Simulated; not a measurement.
This script makes vertical energies of changing the electron count of CH5FOSSi, SMILES OC(F)([SiH3])S with the program through its Python package.

`run_ip.py`
```python
import dft as az


def total_energy(molecule, charge=0, unpaired=0):
    calc = molecule.calculation().basis(gaussian="def2-SVPD").functional("r2scan0")
    if charge:
        calc = calc.charge(charge)
    if unpaired:
        calc = calc.spin("collinear", total=unpaired)
    report = calc.run(threads=1, backend="cpu").report
    if report["published_state_doubts"]:
        print("  doubts:", report["published_state_doubts"])
    return report["free_energy_ev"]

geometry_ang = [
    ("O", (-1.0463, 1.3836, 0.5317)),
    ("C", (-0.0508, 0.5843, 0.0601)),
    ("F", (0.3694, 1.1915, -1.0889)),
    ("Si", (-0.3899, -1.1805, -0.3378)),
    ("S", (1.3175, 0.6238, 1.245)),
    ("H", (-0.6985, 2.3304, 0.4769)),
    ("H", (-1.4787, -1.3033, -1.3918)),
    ("H", (0.7722, -1.9155, -0.8368)),
    ("H", (-0.9619, -1.9232, 0.8968)),
    ("H", (2.2501, 0.1578, 0.4477)),
]
molecule = az.Crystal.molecule()
for symbol, xyz in geometry_ang:
    molecule = molecule.atom(symbol, xyz)

parent = total_energy(molecule, 0, 0)
cation = total_energy(molecule, 1, 1)
print(f"E(N)   = {parent:.5f} eV")
print(f"E(N-1) = {cation:.5f} eV  (1 unpaired)")
print(f"vertical ionisation energy {cation - parent:.3f} eV")
anion = total_energy(molecule, -1, 1)
print(f"E(N+1) = {anion:.5f} eV  (1 unpaired)")
print(f"vertical electron affinity {parent - anion:.3f} eV" + ("" if anion < parent else " (unbound in this basis)"))
print(f"fundamental gap IP - EA = {cation + anion - 2 * parent:.3f} eV")
```

What does it cost to change the electron count at this fixed geometry?

At this unrelaxed geometry removing an electron costs 9.87 eV and an added one is unbound in this basis (by 1.15 eV).

The run itself:

```console
$ python run_ip.py
E(N)   = -24579.54129 eV
E(N-1) = -24569.67571 eV  (1 unpaired)
vertical ionisation energy 9.866 eV
E(N+1) = -24578.38732 eV  (1 unpaired)
vertical electron affinity -1.154 eV (unbound in this basis)
fundamental gap IP - EA = 11.020 eV
```

Caveats:
- The settings weren't tested for convergence.
- The geometry is a force-field or estimated start, not a minimum of this method, and the basis set is short of its limit. All parts are taken at fixed geometry, without zero-point energy. At an unrelaxed start these energies can be a whole eV from those at the minimum, and a small affinity can change sign.
- A negative electron affinity means that the anion is unbound here; its size hangs on the basis and tends to about zero as the basis grows, and so does its part in any gap built on it.
- The whole script took 57 s on 1 thread of Intel(R) Xeon(R) 6975P-C (Granite Rapids) (shared host), peak memory 0.69 GiB.

(Lines on the test bed's own set-up are left out of the output.)
